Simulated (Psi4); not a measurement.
# UPBE/def2-SVP run of SiCNCl2 (SMILES N#C[Si](Cl)Cl)

Aim: the energy change on altering one bond length of SiCNCl2 at UPBE/def2-SVP, from 2 runs. 

Program for the calculation: Psi4 1.11.

3 further runs of the same task are left out: 3 that didn't finish. Runs told in other sessions of the task aren't counted.

## 1. Starting point

SiCNCl2: 5 atoms, total charge 0, spin state doublet. As SMILES, `N#C[Si](Cl)Cl`. Geometry: relaxed at PBE0-D4/def2-TZVP.

Bond lengths: N1–C2 1.153 Å, C2–Si3 1.837 Å, Si3–Cl4 2.030 Å, Si3–Cl5 2.030 Å. Angles: N1–C2–Si3 173.8°, C2–Si3–Cl4 108.0°, C2–Si3–Cl5 108.0°, Cl4–Si3–Cl5 112.0°.

## 2. The energy at UPBE/def2-SVP

Input file job.json:

```json
{
 "schema_name": "qcschema_input",
 "schema_version": 1,
 "molecule": {
  "schema_name": "qcschema_molecule",
  "schema_version": 2,
  "symbols": ["N", "C", "Si", "Cl", "Cl"],
  "geometry": [2.27069491, -2.49689513, 2.82230597, 1.28463582, -1.34359527, 1.25780171, -0.03741658, 0.34411913, -1.47360843, -3.69044615, -0.75078819, -1.8857577, 0.26664036, 4.10788665, -0.79897621],
  "molecular_charge": 0,
  "molecular_multiplicity": 2,
  "fix_symmetry": "c1"
 },
 "driver": "energy",
 "model": {
  "method": "pbe",
  "basis": "def2-SVP"
 },
 "keywords": {
  "reference": "uks",
  "puream": true,
  "e_convergence": 1e-09,
  "d_convergence": 1e-08,
  "scf_type": "pk",
  "dft_radial_points": 99,
  "dft_spherical_points": 590,
  "maxiter": 100,
  "scf_properties": ["QUADRUPOLE", "MULLIKEN_CHARGES", "MAYER_INDICES"]
 }
}
```

Run with:

```
$ psi4 --qcschema job.json -n 1 --memory 2200MB
```

stdout:

```text
[...]
  Running in c1 symmetry.
[...]
  Nuclear repulsion =  295.386725426403871
[...]
  Multiplicity = 2
[...]
  Nalpha       = 31
  Nbeta        = 30
[...]
    Number of basis functions: 82
[...]
   @UKS iter   1: -1301.44339021995302    2.99125e-02   7.84003e-03 ADIIS/DIIS
[...]
   @UKS iter  14: -1301.70513650901012   -5.00222e-12   6.66179e-09 DIIS
[...]
   @S^2 Observed:                7.517188085E-01
[...]
  @UKS Final Energy: -1301.70513650901012
   => Energetics <=
    Nuclear Repulsion Energy =            295.3867254264038706
    One-Electron Energy =               -2383.9686221792312608
    Two-Electron Energy =                 875.9474367451630314
    DFT Exchange-Correlation Energy =     -89.0706765013454884
    Empirical Dispersion Energy =           0.0000000000000000
    VV10 Nonlocal Energy =                  0.0000000000000000
    Total Energy =                      -1301.7051365090101172
  UHF NO Occupations:
  HONO-2 :   29  A 1.9998647
  HONO-1 :   30  A 1.9994610
[...]
 Multipole Moments:
 ------------------------------------------------------------------------------------
     Multipole            Electronic (a.u.)      Nuclear  (a.u.)        Total (a.u.)
 ------------------------------------------------------------------------------------
 L = 1.  Multiply by 2.5417464519 to convert [e a0] to [Debye]
 Dipole X            :         -1.3994811            1.0854580           -0.3140231
 Dipole Y            :          1.4624613           -1.0308961            0.4315653
 Dipole Z            :         -1.4422383            0.6563652           -0.7858731
 Magnitude           :                                                    0.9499766
 L = 2.  Multiply by 1.3450342976 to convert [e a0^2] to [Debye ang]
 Quadrupole XX       :       -295.2832623          258.5447192          -36.7385430
 Quadrupole XY       :        -34.5305924           36.4113130            1.8807206
[...]
  Mulliken Charges: (a.u.)
   Center  Symbol    Alpha    Beta     Spin     Total
       1     N     3.52882  3.46424  0.06458  0.00694
       2     C     3.11599  3.10853  0.00746 -0.22452
       3    SI     7.12293  6.38140  0.74153  0.49567
       4    CL     8.61612  8.52291  0.09321 -0.13904
       5    CL     8.61613  8.52292  0.09321 -0.13905
   Total alpha = 31.00000, Total beta = 30.00000, Total charge = -0.00000
  Mayer Bond Indices:
  Total Bond Index:
[...]
```

The result, in JSON:

```text
{
 "driver": "energy",
 "model": {
  "method": "pbe",
  "basis": "def2-SVP"
 },
 "success": true,
 "return_result": -1301.7051365090101,
 "properties": {
  "calcinfo_nbasis": 82,
  "calcinfo_nmo": 82,
  "calcinfo_nalpha": 31,
  "calcinfo_nbeta": 30,
  "calcinfo_natom": 5,
  "nuclear_repulsion_energy": 295.38672542640387,
  "return_energy": -1301.7051365090101,
  "scf_one_electron_energy": -2383.9686221792313,
  "scf_two_electron_energy": 875.947436745163,
  "scf_xc_energy": -89.07067650134549,
  "scf_dipole_moment": [-0.31402310878060247, 0.43156525464513473, -0.7858730987121776],
  "scf_total_energy": -1301.7051365090101,
  "scf_iterations": 14
 }
}
```

It took 10 s on 1 thread of AMD EPYC 9R45 (Zen 5), shared host; peak memory 0.77 GiB.

## 3. The distorted shape: energy and forces at UPBE/def2-SVP

Input file ccl2nsi.py:

```python
import psi4

psi4.set_memory(2200000000)
psi4.set_num_threads(1)
psi4.set_output_file('psi4.out', False)

molecule = psi4.geometry("""
0 2
N      2.76373391    -3.07355639     3.60457321
C      1.28463582    -1.34359527     1.25780171
Si    -0.03741658     0.34411913    -1.47360843
Cl    -3.69044615    -0.75078819    -1.88575770
Cl     0.26664036     4.10788665    -0.79897621
units bohr
symmetry c1
""")

options = {'basis': 'def2-SVP', 'reference': 'uks', 'puream': True, 'e_convergence': 1e-09, 'd_convergence': 1e-08, 'scf_type': 'pk', 'dft_radial_points': 99, 'dft_spherical_points': 590, 'maxiter': 100}
psi4.set_options(options)

e_tot, wfn = psi4.gradient("PBE", return_wfn=True)
psi4.oeprop(wfn, "WIBERG_LOWDIN_INDICES", "MAYER_INDICES", "QUADRUPOLE", title="PBE")
print('gradient / Eh bohr^-1')
print(e_tot.np.round(6))
print(f'energy = {wfn.energy():.10f} Eh')
```

Run with:

```
$ python ccl2nsi.py
```

psi4.out:

```text
[...]
  Running in c1 symmetry.
[...]
  Nuclear repulsion =  282.710158102349965
[...]
  Multiplicity = 2
[...]
  Nalpha       = 31
  Nbeta        = 30
[...]
    Number of basis functions: 82
[...]
   @UKS iter   1: -1301.29322060971322   -3.41181e-01   6.09513e-03 DIIS/ADIIS
[...]
   @UKS iter  23: -1301.49879079659831   -1.02318e-11   9.51970e-09 DIIS
[...]
   @S^2 Observed:                1.330170255E+00
[...]
  @UKS Final Energy: -1301.49879079659831
   => Energetics <=
    Nuclear Repulsion Energy =            282.7101581023499648
    One-Electron Energy =               -2358.6864624917616311
    Two-Electron Energy =                 863.2719451438845226
    DFT Exchange-Correlation Energy =     -88.7944315510710993
    Empirical Dispersion Energy =           0.0000000000000000
    VV10 Nonlocal Energy =                  0.0000000000000000
    Total Energy =                      -1301.4987907965983140
  UHF NO Occupations:
  HONO-2 :   29  A 1.8904712
  HONO-1 :   30  A 1.8007164
[...]
  -Total Gradient:
     Atom            X                  Y                   Z
    ------   -----------------  -----------------  -----------------
       1        0.079363372048    -0.094599383052     0.133854687387
       2       -0.075131266901     0.089240779938    -0.125311142598
       3       -0.017184158748     0.017207017203    -0.014382705024
       4        0.014386283232     0.003798919081     0.005096779416
       5       -0.001448364711    -0.015637294471     0.000748882420
[...]
 Multipole Moments:
 ------------------------------------------------------------------------------------
     Multipole            Electronic (a.u.)      Nuclear  (a.u.)        Total (a.u.)
 ------------------------------------------------------------------------------------
 L = 1.  Multiply by 2.5417464519 to convert [e a0] to [Debye]
 Dipole X            :         -1.3896872            1.1381226           -0.2515646
 Dipole Y            :          1.4659507           -1.0924929            0.3734578
 Dipole Z            :         -1.4935080            0.7399240           -0.7535839
 Magnitude           :                                                    0.8778634
 L = 2.  Multiply by 1.3450342976 to convert [e a0^2] to [Debye ang]
 Quadrupole XX       :       -316.7438066          279.7012784          -37.0425282
 Quadrupole XY       :        -11.0947938           12.4830631            1.3882693
[...]
```

The script printed:

```text
gradient / Eh bohr^-1
[[ 0.079363 -0.094599  0.133855]
 [-0.075131  0.089241 -0.125311]
 [-0.017184  0.017207 -0.014383]
 [ 0.014386  0.003799  0.005097]
 [-0.001448 -0.015637  0.000749]]
energy = -1301.4987907966 Eh
```

Run time: 15 s. Hardware: 1 thread of AMD EPYC 9R45 (Zen 5), shared host; peak memory 0.76 GiB.

## 4. Outcome

Level: UPBE/def2-SVP.

```
                                                         quantity           value
                                        first shape: total energy  -1301.70514 Eh
                                       first shape: dipole moment          2.41 D
                  first shape: HOMO energy (highest over α and β)        -6.11 eV
                   first shape: LUMO energy (lowest over α and β)        -4.59 eV
                                                first shape: ⟨S²⟩           0.752
                                    distorted shape: total energy  -1301.49879 Eh
                                   distorted shape: dipole moment          2.23 D
              distorted shape: HOMO energy (highest over α and β)        -6.19 eV
               distorted shape: LUMO energy (lowest over α and β)        -4.70 eV
                                            distorted shape: ⟨S²⟩           1.330
                        distorted shape: largest force on an atom      9.365 eV/Å
energy change with the N1–C2 bond stretched from 1.153 to 1.730 Å        5.615 eV
```

What this shows: With the N1–C2 bond stretched from 1.153 to 1.730 Å the energy rises by 5.61 eV (129 kcal/mol). The first shape isn't relaxed at this level, so the change isn't measured from a minimum. Mulliken charges (first shape) run from -0.22 on C2 to +0.50 on Si3. ⟨S²⟩ (distorted shape) is 1.33 where a pure doublet has 0.75: the reference is spin-contaminated.
